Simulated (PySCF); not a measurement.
# C5H8OSi: NMR shifts, electronic excitations and K edges in gas and solvents, part 2 of 2

PySCF 2.14.0. Atoms count from 0. The steps go on from the part before.

## 5. Excited states and response: wB97X-D/def2-SVPD

Job settings and geometry (Å):

```
{"job": {"kind": "uv", "xc": "wB97X-D", "basis": "def2-SVPD", "dynamic": true, "nstates": 6, "ntriplets": 0}, "charge": 0, "multiplicity": 1}
Si    -2.363896     0.149479     0.553601
C     -1.055015    -0.819925    -0.425765
C      0.321727    -0.309361    -0.225224
C      1.381721    -0.729998     0.529607
C      2.422229     0.233481     0.335950
C      1.913711     1.163957    -0.517434
O      0.645250     0.843764    -0.856844
H     -2.076865     0.042787     2.015898
H     -2.352515     1.588052     0.155782
H     -3.719838    -0.420817     0.279530
H     -1.103339    -1.874387    -0.114777
H     -1.323538    -0.783204    -1.494950
H      1.413932    -1.624771     1.147340
H      3.418628     0.229376     0.772501
H      2.314771     2.070832    -0.961801
```

With the program's defaults for keys left out, this is: TDDFT wB97X-D/def2-SVPD, vertical, gas phase, core orbitals frozen in the response.

What it wrote:

```text
coarse grid: 13104 points
cycle   1  E = -559.5326688924  dE =  1.179e+00  |g| = 4.509e-01  |ddm| = 6.699e+00
cycle   2  E = -559.5470600615  dE = -1.439e-02  |g| = 4.408e-01  |ddm| = 1.189e+00
cycle   3  E = -559.5809139801  dE = -3.385e-02  |g| = 6.741e-02  |ddm| = 5.120e-01
cycle   4  E = -559.5816594586  dE = -7.455e-04  |g| = 3.384e-02  |ddm| = 1.848e-01
cycle   5  E = -559.5819232982  dE = -2.638e-04  |g| = 8.873e-03  |ddm| = 7.534e-02
cycle   6  E = -559.5819438290  dE = -2.053e-05  |g| = 2.035e-03  |ddm| = 3.120e-02
cycle   7  E = -559.5819451712  dE = -1.342e-06  |g| = 5.893e-04  |ddm| = 5.757e-03
final grid: 122152 points
cycle   8  E = -559.6662256241  dE = -9.136e-05  |g| = 3.256e-03  |ddm| = 1.859e-01
cycle   9  E = -559.6662275607  dE = -1.937e-06  |g| = 2.436e-03  |ddm| = 2.138e-02
cycle  10  E = -559.6662285819  dE = -1.021e-06  |g| = 7.565e-04  |ddm| = 3.629e-03
cycle  11  E = -559.6662286969  dE = -1.150e-07  |g| = 2.652e-04  |ddm| = 2.018e-03
cycle  12  E = -559.6662287141  dE = -1.711e-08  |g| = 7.815e-05  |ddm| = 7.392e-04
cycle  13  E = -559.6662287161  dE = -2.062e-09  |g| = 2.219e-05  |ddm| = 2.315e-04
cycle  14  E = -559.6662287164  dE = -2.321e-10  |g| = 8.000e-06  |ddm| = 9.525e-05
converged SCF energy = -559.6662287164

Static polarisability (au): isotropic 88.495, principal 69.668 84.349 111.467

Singlet excitations
state   eV       nm        f      main configurations
  1   5.9324    209.0   0.30812   H->L 0.86
  2   6.2396    198.7   0.00841   H->L+1 0.76, H->L+3 0.10
  3   6.8317    181.5   0.01697   H-1->L 0.23, H->L+5 0.18, H->L+3 0.17
  4   6.9806    177.6   0.00834   H->L+3 0.64
  5   7.2263    171.6   0.00210   H->L+2 0.41, H->L+7 0.13, H->L+4 0.10
  6   7.4649    166.1   0.01879   H->L+6 0.73
```

Wall time 2.7 min (1 thread, shared host).

Frontier orbitals and where they lie:

```
orbital      eV                       atoms
 HOMO−3  -11.48  Si0 38 %, H9 24 %, H8 14 %
 HOMO−2  -11.40  Si0 37 %, H7 24 %, H8 21 %
 HOMO−1   -9.92   C4 29 %, C3 26 %, O6 23 %
   HOMO   -8.06   C5 25 %, C2 22 %, C3 16 %
   LUMO    1.88  Si0 17 %, C5 13 %, C2 13 %
 LUMO+1    2.08   Si0 28 %, C1 11 %, C3 7 %
 LUMO+2    2.58  Si0 44 %, H7 12 %, H8 11 %
```

With each of the 6 states as a Gaussian band of 0.4 eV half-width at 1/e, the curve within the window shown has maxima at 209 nm (ε 13,000), 179 nm (ε 1,200) L/(mol cm). Beyond the last state computed it falls off for lack of states. The curve at chosen wavelengths:

```
 nm  ε (L/mol/cm)
160           458
163           724
166           933
169          1050
172          1112
174          1146
177          1187
180          1197
183          1196
186          1302
189          1723
192          2686
195          4314
197          5733
200          8132
203         10414
206         12051
209         12670
212         12183
215         10786
218          8849
220          7457
223          5461
226          3763
229          2453
232          1519
```

Further results of this job:

| property | computed |
| --- | --- |
| dipole moment (D) | 0.75 |
| polarisability (Å³) | 13.11 |
| HOMO–LUMO gap (eV) | 9.94 |
| −ε(HOMO) (eV) | 8.06 |
| C6 with itself (au) | 2922 |

## 6. Ultraviolet spectrum: wB97X-D/def2-SVPD in acetone

The job, as its differences from that of step 5:

```diff
@@ -1,2 +1,2 @@
-{"job": {"kind": "uv", "xc": "wB97X-D", "basis": "def2-SVPD", "dynamic": true, "nstates": 6, "ntriplets": 0}, "charge": 0, "multiplicity": 1}
+{"job": {"kind": "uv", "xc": "wB97X-D", "basis": "def2-SVPD", "solvent": "acetone", "nstates": 6, "ntriplets": 0}, "charge": 0, "multiplicity": 1}
 Si    -2.363896     0.149479     0.553601
```

Method: TDDFT wB97X-D/def2-SVPD, vertical, IEF-PCM acetone (non-equilibrium linear response), core orbitals frozen in the response.

What it wrote:

```text
coarse grid: 13104 points
cycle   1  E = -559.5392848897  dE =  1.173e+00  |g| = 4.444e-01  |ddm| = 6.728e+00
cycle   2  E = -559.5543891692  dE = -1.510e-02  |g| = 4.260e-01  |ddm| = 1.155e+00
cycle   3  E = -559.5858982512  dE = -3.151e-02  |g| = 6.334e-02  |ddm| = 4.919e-01
cycle   4  E = -559.5866216524  dE = -7.234e-04  |g| = 2.995e-02  |ddm| = 1.782e-01
cycle   5  E = -559.5868307182  dE = -2.091e-04  |g| = 7.343e-03  |ddm| = 7.062e-02
cycle   6  E = -559.5868453863  dE = -1.467e-05  |g| = 1.691e-03  |ddm| = 2.671e-02
cycle   7  E = -559.5868464123  dE = -1.026e-06  |g| = 6.050e-04  |ddm| = 6.196e-03
final grid: 122152 points
cycle   8  E = -559.6710686796  dE = -9.069e-05  |g| = 3.237e-03  |ddm| = 1.859e-01
cycle   9  E = -559.6710707057  dE = -2.026e-06  |g| = 2.353e-03  |ddm| = 2.101e-02
cycle  10  E = -559.6710716738  dE = -9.681e-07  |g| = 7.412e-04  |ddm| = 3.687e-03
cycle  11  E = -559.6710717915  dE = -1.177e-07  |g| = 2.412e-04  |ddm| = 2.167e-03
cycle  12  E = -559.6710718066  dE = -1.507e-08  |g| = 6.989e-05  |ddm| = 6.812e-04
cycle  13  E = -559.6710718084  dE = -1.838e-09  |g| = 1.942e-05  |ddm| = 2.334e-04
cycle  14  E = -559.6710718086  dE = -2.042e-10  |g| = 8.073e-06  |ddm| = 9.121e-05
converged SCF energy = -559.6710718086

Static polarisability (au): isotropic 118.824, principal 95.311 118.393 142.769

Singlet excitations
state   eV       nm        f      main configurations
  1   5.8289    212.7   0.36379   H->L 0.90
  2   6.2130    199.6   0.00724   H->L+1 0.76, H->L+3 0.10
  3   6.8448    181.1   0.03341   H->L+4 0.27, H-1->L 0.23, H->L+3 0.18
  4   7.0896    174.9   0.00778   H->L+3 0.60, H->L+4 0.10, H->L+1 0.08
  5   7.2761    170.4   0.00200   H->L+2 0.42, H->L+4 0.22, H->L+6 0.09
  6   7.5733    163.7   0.01618   H->L+6 0.50, H->L+5 0.26, H->L+7 0.09
```

Wall time 2 min (1 thread, shared host).

Key values: HOMO -8.07 eV, LUMO 1.88 eV; lowest singlet 5.83 eV.

## 7. Ultraviolet spectrum: wB97X-D/def2-SVPD in benzene

The job, as its differences from that of step 6:

```diff
@@ -1,2 +1,2 @@
-{"job": {"kind": "uv", "xc": "wB97X-D", "basis": "def2-SVPD", "solvent": "acetone", "nstates": 6, "ntriplets": 0}, "charge": 0, "multiplicity": 1}
+{"job": {"kind": "uv", "xc": "wB97X-D", "basis": "def2-SVPD", "solvent": "benzene", "nstates": 6, "ntriplets": 0}, "charge": 0, "multiplicity": 1}
 Si    -2.363896     0.149479     0.553601
```

Level: TDDFT wB97X-D/def2-SVPD, vertical, IEF-PCM benzene (non-equilibrium linear response), core orbitals frozen in the response.

What it wrote:

```text
coarse grid: 13104 points
cycle   1  E = -559.5358291630  dE =  1.176e+00  |g| = 4.474e-01  |ddm| = 6.713e+00
cycle   2  E = -559.5505436973  dE = -1.471e-02  |g| = 4.333e-01  |ddm| = 1.152e+00
cycle   3  E = -559.5831742154  dE = -3.263e-02  |g| = 6.512e-02  |ddm| = 5.003e-01
cycle   4  E = -559.5839041640  dE = -7.299e-04  |g| = 3.161e-02  |ddm| = 1.799e-01
cycle   5  E = -559.5841354342  dE = -2.313e-04  |g| = 8.018e-03  |ddm| = 7.100e-02
cycle   6  E = -559.5841523952  dE = -1.696e-05  |g| = 1.847e-03  |ddm| = 2.812e-02
cycle   7  E = -559.5841535392  dE = -1.144e-06  |g| = 5.858e-04  |ddm| = 5.688e-03
final grid: 122152 points
cycle   8  E = -559.6684085808  dE = -9.107e-05  |g| = 3.244e-03  |ddm| = 1.858e-01
cycle   9  E = -559.6684105517  dE = -1.971e-06  |g| = 2.394e-03  |ddm| = 2.104e-02
cycle  10  E = -559.6684115441  dE = -9.924e-07  |g| = 7.464e-04  |ddm| = 3.617e-03
cycle  11  E = -559.6684116594  dE = -1.154e-07  |g| = 2.501e-04  |ddm| = 2.057e-03
cycle  12  E = -559.6684116750  dE = -1.559e-08  |g| = 7.267e-05  |ddm| = 6.883e-04
cycle  13  E = -559.6684116769  dE = -1.867e-09  |g| = 2.060e-05  |ddm| = 2.255e-04
cycle  14  E = -559.6684116771  dE = -2.124e-10  |g| = 7.990e-06  |ddm| = 8.997e-05
converged SCF energy = -559.6684116771

Static polarisability (au): isotropic 101.190, principal 79.571 97.969 126.030

Singlet excitations
state   eV       nm        f      main configurations
  1   5.8083    213.5   0.38237   H->L 0.88
  2   6.2200    199.3   0.00735   H->L+1 0.74, H->L+3 0.11
  3   6.8242    181.7   0.03454   H->L+4 0.31, H-1->L 0.22, H->L+3 0.17
  4   7.0141    176.8   0.00917   H->L+3 0.62, H->L+4 0.12
  5   7.2431    171.2   0.00220   H->L+2 0.42, H->L+4 0.18, H->L+7 0.11
  6   7.5120    165.0   0.03611   H->L+6 0.68, H->L+5 0.10
```

It took 2.4 min on 1 thread, shared host.

This run: HOMO -8.04 eV, LUMO 1.90 eV; lowest singlet 5.81 eV.

## 8. Core excitations: BHandHLYP/def2-SVPD+aug-pcX-1+pcseg-1

The job, as its differences from that of step 7:

```diff
@@ -1,2 +1,2 @@
-{"job": {"kind": "uv", "xc": "wB97X-D", "basis": "def2-SVPD", "solvent": "benzene", "nstates": 6, "ntriplets": 0}, "charge": 0, "multiplicity": 1}
+{"job": {"kind": "xas", "xc": "BHandHLYP", "basis": {"default": "aug-pcX-1", "H": "pcseg-1", "Si": "def2-SVPD"}}, "charge": 0, "multiplicity": 1}
 Si    -2.363896     0.149479     0.553601
```

Level: core-valence-separated TDA BHandHLYP/aug-pcX-1 H:pcseg-1 Si:def2-SVPD, K edges, non-relativistic, gas phase.

What it wrote:

```text
coarse grid: 13104 points
cycle   1  E = -559.6315479132  dE =  1.199e+00  |g| = 4.538e-01  |ddm| = 5.507e+00
cycle   2  E = -559.6510075071  dE = -1.946e-02  |g| = 4.073e-01  |ddm| = 1.027e+00
cycle   3  E = -559.6792800387  dE = -2.827e-02  |g| = 7.270e-02  |ddm| = 4.274e-01
cycle   4  E = -559.6800369846  dE = -7.569e-04  |g| = 3.139e-02  |ddm| = 1.057e-01
cycle   5  E = -559.6802416139  dE = -2.046e-04  |g| = 9.525e-03  |ddm| = 4.963e-02
cycle   6  E = -559.6802615336  dE = -1.992e-05  |g| = 2.482e-03  |ddm| = 1.906e-02
cycle   7  E = -559.6802631317  dE = -1.598e-06  |g| = 4.531e-04  |ddm| = 3.783e-03
final grid: 122152 points
cycle   8  E = -559.7484521065  dE = -7.637e-05  |g| = 2.946e-03  |ddm| = 5.827e-02
cycle   9  E = -559.7484524640  dE = -3.575e-07  |g| = 2.259e-03  |ddm| = 8.212e-03
cycle  10  E = -559.7484535842  dE = -1.120e-06  |g| = 5.319e-04  |ddm| = 3.724e-03
cycle  11  E = -559.7484536277  dE = -4.345e-08  |g| = 2.417e-04  |ddm| = 7.563e-04
cycle  12  E = -559.7484536399  dE = -1.225e-08  |g| = 2.973e-05  |ddm| = 3.008e-04
cycle  13  E = -559.7484536401  dE = -1.771e-10  |g| = 1.890e-05  |ddm| = 7.024e-05
converged SCF energy = -559.7484536401

C K edge
   eV          f      from atoms
  283.650   0.04923   C4
  283.813   0.05993   C3
  284.427   0.06147   C5
  284.651   0.06700   C2
  285.592   0.00893   C1
  285.677   0.01346   C3
  285.807   0.01556   C4
  285.933   0.00946   C1
  286.110   0.00757   C3
  286.191   0.03134   C1
  286.331   0.00674   C4
  286.746   0.02399   C1
  286.773   0.00124   C3
  286.835   0.00090   C4
  286.906   0.00403   C3
  287.063   0.00209   C4
  287.107   0.01915   C5
  287.157   0.00336   C3
  287.180   0.00400   C1
  287.359   0.00137   C1
  287.364   0.00130   C4
  287.404   0.00063   C3
  287.421   0.00069   C1
  287.487   0.00300   C4

O K edge
   eV          f      from atoms
  532.939   0.03170   O6
  535.487   0.00001   O6
  536.161   0.00332   O6
  536.316   0.00944   O6
  536.504   0.00123   O6
  536.680   0.00790   O6
  536.826   0.00203   O6
  536.880   0.00617   O6
```

Wall time 1.9 min (1 thread, shared host).

## 9. Run by run: NMR shifts

Shifts (ppm) of some atoms, chosen among heavy atoms and hydrogens apart, with basis size and wall time:

```
                     run     C2     C5     C4   H13   H12    Si0     O6  functions  time
PBE0/pcSseg-1 in acetone  158.9  146.3  117.6  6.63  6.32  -62.1  315.2        166  83 s
PBE0/pcSseg-1 in benzene  157.3  145.4  117.0  6.51  6.19  -62.7  312.6        166  80 s
```

The continuum's effect on the ground state:

```
solvent      ε  polarisation energy (Eh)  μ (D)
benzene   2.27                   -0.0024   0.78
acetone  20.49                   -0.0056   0.95
```

## 10. Comparing the runs: electronic excitations

Excitations and ground-state properties, with basis size and wall time:

| run | lowest singlet (eV) | brightest (eV) | f | gap (eV) | α (Å³) | μ (D) | functions | time |
| --- | --- | --- | --- | --- | --- | --- | --- | --- |
| wB97X-D/def2-SVPD | 5.93 | 5.93 | 0.308 | 9.94 | 13.11 | 0.75 | 211 | 2.7 min |
| wB97X-D/def2-SVPD in acetone | 5.83 | 5.83 | 0.364 | 9.95 | 17.61 | 1.07 | 211 | 2 min |
| wB97X-D/def2-SVPD in benzene | 5.81 | 5.81 | 0.382 | 9.94 | 14.99 | 0.87 | 211 | 2.4 min |

The continuum's effect on the ground state:

| solvent | ε | polarisation energy (Eh) | μ (D) |
| --- | --- | --- | --- |
| benzene | 2.27 | -0.0023 | 0.87 |
| acetone | 20.49 | -0.0055 | 1.07 |

## 11. Summary of results

What follows sums up all 2 parts.

| quantity | value |
| --- | --- |
| point group | C1 |
| rotational constants (main isotopes) | 5.63, 1.27, 1.18 GHz |
| 13C shifts against TMS (PBE0/pcSseg-1, acetone) | 158.9, 146.3, 117.6, 110.9, 12.2 ppm |
| 1H shifts against TMS (PBE0/pcSseg-1, acetone, means over atoms taken as alike) | 7.48, 6.63, 6.32, 3.89, 2.43 ppm |
| 29Si shifts against TMS (PBE0/pcSseg-1, acetone) | -62.1 ppm |
| 17O shifts against H2O (PBE0/pcSseg-1, acetone) | 315.2 ppm |
| lowest singlet (wB97X-D/def2-SVPD) | 5.93 eV (209 nm), f = 0.308 |
| C K edge | first line 283.65 eV, strongest 284.65 eV (f = 0.067) |
| O K edge | first line 532.94 eV, strongest 532.94 eV (f = 0.032) |
| range of the shift of O6 | 312.6 to 315.2 ppm |
| range of the lowest singlet | 5.81 to 5.93 eV |

Over 7 steps the energy fell by 0.074 eV; of the close pairs, Si0–H9 changed most, 1.464 to 1.496 Å. No frequency check was run at this level, so the end point may be a saddle. At PBE0/pcSseg-1: The widest tensor belongs to O6: span 335 ppm, with a paramagnetic part of -372 ppm. NICS(1)zz of -25 ppm above the planar ring from C2 marks a diatropic (aromatic) ring current. The first singlet state (HOMO→LUMO 0.86) lies at 5.93 eV and is bright. At the C edge the strongest single line lifts a 1s electron of C2 into several orbitals, led by LUMO+2 (weight 0.47), 1.0 eV above the first line. At the O edge the strongest single line lifts a 1s electron of O6 into several orbitals, led by LUMO+2 (weight 0.61), and it is the first line. Absolute edge energies from this method are off by several eV; spacings are better. Across the 2 runs the shift of O6 moves most, between 312.6 (PBE0/pcSseg-1 in benzene) and 315.2 ppm (PBE0/pcSseg-1 in acetone). The continuum holds electrostatics alone: no hydrogen bonds to the solvent, and the gas-phase geometry is kept. The lowest singlet runs from 5.81 eV (wB97X-D/def2-SVPD in benzene) to 5.93 eV (wB97X-D/def2-SVPD), while the orbital gap spans 9.94 to 9.95 eV. The lowest state need not be the same one in every run.
